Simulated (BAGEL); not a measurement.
# B2Cl4 (SMILES ClB(Cl)B(Cl)Cl) at HF/cc-pVDZ (density fitting with cc-pvqz-jkfit)

Aim: the vertical singlet–triplet gap of B2Cl4 at HF/cc-pVDZ (density fitting with cc-pvqz-jkfit), from 2 runs. 

The calculation is run with BAGEL 1.2.2.

**1. The system as given**

B2Cl4 has 6 atoms, charge 0, and is taken as a singlet. As SMILES, `ClB(Cl)B(Cl)Cl`. The shape is that of a PBE0-D4/def2-TZVP optimisation.

Bond lengths: Cl1–B2 1.741 Å, B2–Cl3 1.741 Å, B2–B4 1.684 Å, B4–Cl5 1.741 Å, B4–Cl6 1.741 Å. Angles: Cl1–B2–Cl3 119.8°, Cl1–B2–B4 120.1°, Cl3–B2–B4 120.1°, B2–B4–Cl5 120.1°, B2–B4–Cl6 120.1°, Cl5–B4–Cl6 119.8°.

**2. The energy at HF/cc-pVDZ (density fitting with cc-pvqz-jkfit)**

job.json reads:

```json
{ "bagel" : [

{
  "title" : "molecule",
  "basis" : "cc-pvdz.json",
  "df_basis" : "cc-pvqz-jkfit",
  "angstrom" : "true",
  "geometry" : [
    { "atom" : "Cl", "xyz" : [   -1.123640,   -1.972940,   -0.236680 ] },
    { "atom" : "B", "xyz" : [   -0.193100,   -0.677670,    0.461210 ] },
    { "atom" : "Cl", "xyz" : [    0.337080,   -0.788660,    2.115680 ] },
    { "atom" : "B", "xyz" : [    0.193010,    0.677780,   -0.461090 ] },
    { "atom" : "Cl", "xyz" : [    1.665160,    0.711950,   -1.389680 ] },
    { "atom" : "Cl", "xyz" : [   -0.878510,    2.049540,   -0.489430 ] }
  ]
},
{ "title" : "hf" },
{ "title" : "print", "file" : "orbitals.molden", "orbitals" : "true" }

]}
```

The basis set cc-pVDZ is read from a file made from the Basis Set Exchange's data (not shown).

Launch:

```bash
$ BAGEL_NUM_THREADS=1 BAGEL job.json > job.out
```

Log:

```text
* using 1 threads per process

  ===============================================================
  ===============================================================

  *** Geometry ***

  { "atom" : "Cl", "xyz" : [     -2.123372,     -3.728316,     -0.447260 ] },
  { "atom" : "B", "xyz" : [     -0.364906,     -1.280611,      0.871561 ] },
  { "atom" : "Cl", "xyz" : [      0.636989,     -1.490351,      3.998056 ] },
  { "atom" : "B", "xyz" : [      0.364736,      1.280819,     -0.871334 ] },
  { "atom" : "Cl", "xyz" : [      3.146696,      1.345391,     -2.626115 ] },
  { "atom" : "Cl", "xyz" : [     -1.660143,      3.873069,     -0.924889 ] },

  Number of auxiliary basis functions:      804

  Since a DF basis is specified, we compute 2- and 3-index integrals:
    o Being stored without compression. Storage requirement is 0.064 GB

  Number of basis functions:      100
  Number of electrons      :       78

    * METHOD: MOLECULE                             0.77

  *** RHF ***

  === Nuclear Repulsion ===
   424.8494089135

      * DIIS with orbital gradients will be used.

  === RHF iteration (cc-pvdz.json) ===
      0      -1887.46946551          0.00540291           0.30
      1      -1887.54052130          0.00303751           0.29
      2      -1887.55055871          0.00099554           0.29
      3      -1887.55226520          0.00019260           0.30
      4      -1887.55233244          0.00004556           0.31
      5      -1887.55233837          0.00001120           0.30
      6      -1887.55233863          0.00000263           0.29
      7      -1887.55233864          0.00000081           0.29
      8      -1887.55233864          0.00000032           0.29
      9      -1887.55233864          0.00000009           0.31
     10      -1887.55233864          0.00000002           0.32
     11      -1887.55233864          0.00000001           0.30
    * SCF iteration converged.

    * Permanent dipole moment:
           (    0.000066,    -0.000088,    -0.000089) a.u.

    * METHOD: HF                                   4.00

    * METHOD: PRINT                                0.03

  ===============================================================
```

Run time: 5.1 s. Hardware: 1 thread of Arm Neoverse V1, shared host; peak memory 0.24 GiB.

**3. The triplet, same level**

calc.json reads:

```json
{ "bagel": [

{
  "title": "molecule",
  "basis": "cc-pvdz.json",
  "df_basis": "cc-pvqz-jkfit",
  "angstrom": true,
  "geometry": [
    { "atom": "Cl", "xyz": [      -1.123640,      -1.972940,      -0.236680 ] },
    { "atom": "B", "xyz": [      -0.193100,      -0.677670,       0.461210 ] },
    { "atom": "Cl", "xyz": [       0.337080,      -0.788660,       2.115680 ] },
    { "atom": "B", "xyz": [       0.193010,       0.677780,      -0.461090 ] },
    { "atom": "Cl", "xyz": [       1.665160,       0.711950,      -1.389680 ] },
    { "atom": "Cl", "xyz": [      -0.878510,       2.049540,      -0.489430 ] }
  ]
},

{ "title": "uhf", "nopen": 2 },

{ "title": "print", "file": "orbitals.molden", "orbitals": true }

]}
```

The basis set cc-pVDZ is read from a file made from the Basis Set Exchange's data (not shown).

Launch:

```bash
$ BAGEL_NUM_THREADS=1 BAGEL calc.json > calc.out
```

Log:

```text
* using 1 threads per process

  ===============================================================
  ===============================================================

  *** Geometry ***

  { "atom" : "Cl", "xyz" : [     -2.123372,     -3.728316,     -0.447260 ] },
  { "atom" : "B", "xyz" : [     -0.364906,     -1.280611,      0.871561 ] },
  { "atom" : "Cl", "xyz" : [      0.636989,     -1.490351,      3.998056 ] },
  { "atom" : "B", "xyz" : [      0.364736,      1.280819,     -0.871334 ] },
  { "atom" : "Cl", "xyz" : [      3.146696,      1.345391,     -2.626115 ] },
  { "atom" : "Cl", "xyz" : [     -1.660143,      3.873069,     -0.924889 ] },

  Number of auxiliary basis functions:      804

  Since a DF basis is specified, we compute 2- and 3-index integrals:
    o Being stored without compression. Storage requirement is 0.064 GB

  Number of basis functions:      100
  Number of electrons      :       78

    * METHOD: MOLECULE                             0.77

  *** Open-shell HF ***

  === Nuclear Repulsion ===
   424.8494089135

      * DIIS with orbital gradients will be used.

  === UHF iteration (cc-pvdz.json) ===
      0      -1887.27531181          0.00958511           0.57
      1      -1887.34145653          0.00513294           0.56
      2      -1887.35117704          0.00276003           0.57
      3      -1887.35400270          0.00129398           0.55
      4      -1887.35535528          0.00047533           0.56
      5      -1887.35571143          0.00019547           0.60
      6      -1887.35580281          0.00004192           0.57
      7      -1887.35580940          0.00001750           0.56
      8      -1887.35581134          0.00000470           0.58
      9      -1887.35581151          0.00000349           0.56
     10      -1887.35581156          0.00000359           0.55
     11      -1887.35581154          0.00000347           0.57
     12      -1887.35581145          0.00000281           0.56
     13      -1887.35581139          0.00000112           0.55
     14      -1887.35581139          0.00000049           0.56
     15      -1887.35581139          0.00000026           0.56
     16      -1887.35581139          0.00000012           0.57
     17      -1887.35581139          0.00000008           0.62
     18      -1887.35581139          0.00000006           0.59
     19      -1887.35581139          0.00000005           0.57
     20      -1887.35581139          0.00000002           0.58
     21      -1887.35581139          0.00000001           0.61
    * SCF iteration converged.

    * S^2 (UHF) is 2.0169

    * Permanent dipole moment:
           (    0.000004,    -0.000003,     0.000014) a.u.

    * METHOD: UHF                                 12.99

    * METHOD: PRINT                                0.03

  ===============================================================
```

It took 14 s on 1 thread of Arm Neoverse V1, shared host; peak memory 0.24 GiB.

**4. What came out**

Level: HF/cc-pVDZ (density fitting with cc-pvqz-jkfit).

```
                                        quantity           value
                           singlet: total energy  -1887.55234 Eh
                          singlet: dipole moment          0.00 D
                            singlet: HOMO energy       -11.69 eV
                            singlet: LUMO energy         1.89 eV
                          singlet: HOMO–LUMO gap        13.58 eV
                           triplet: total energy  -1887.35581 Eh
                          triplet: dipole moment          0.00 D
                                   triplet: ⟨S²⟩           2.017
vertical energy of the triplet above the singlet        5.348 eV
```

At this shape the triplet lies 5.35 eV (516 kJ/mol) above the singlet.
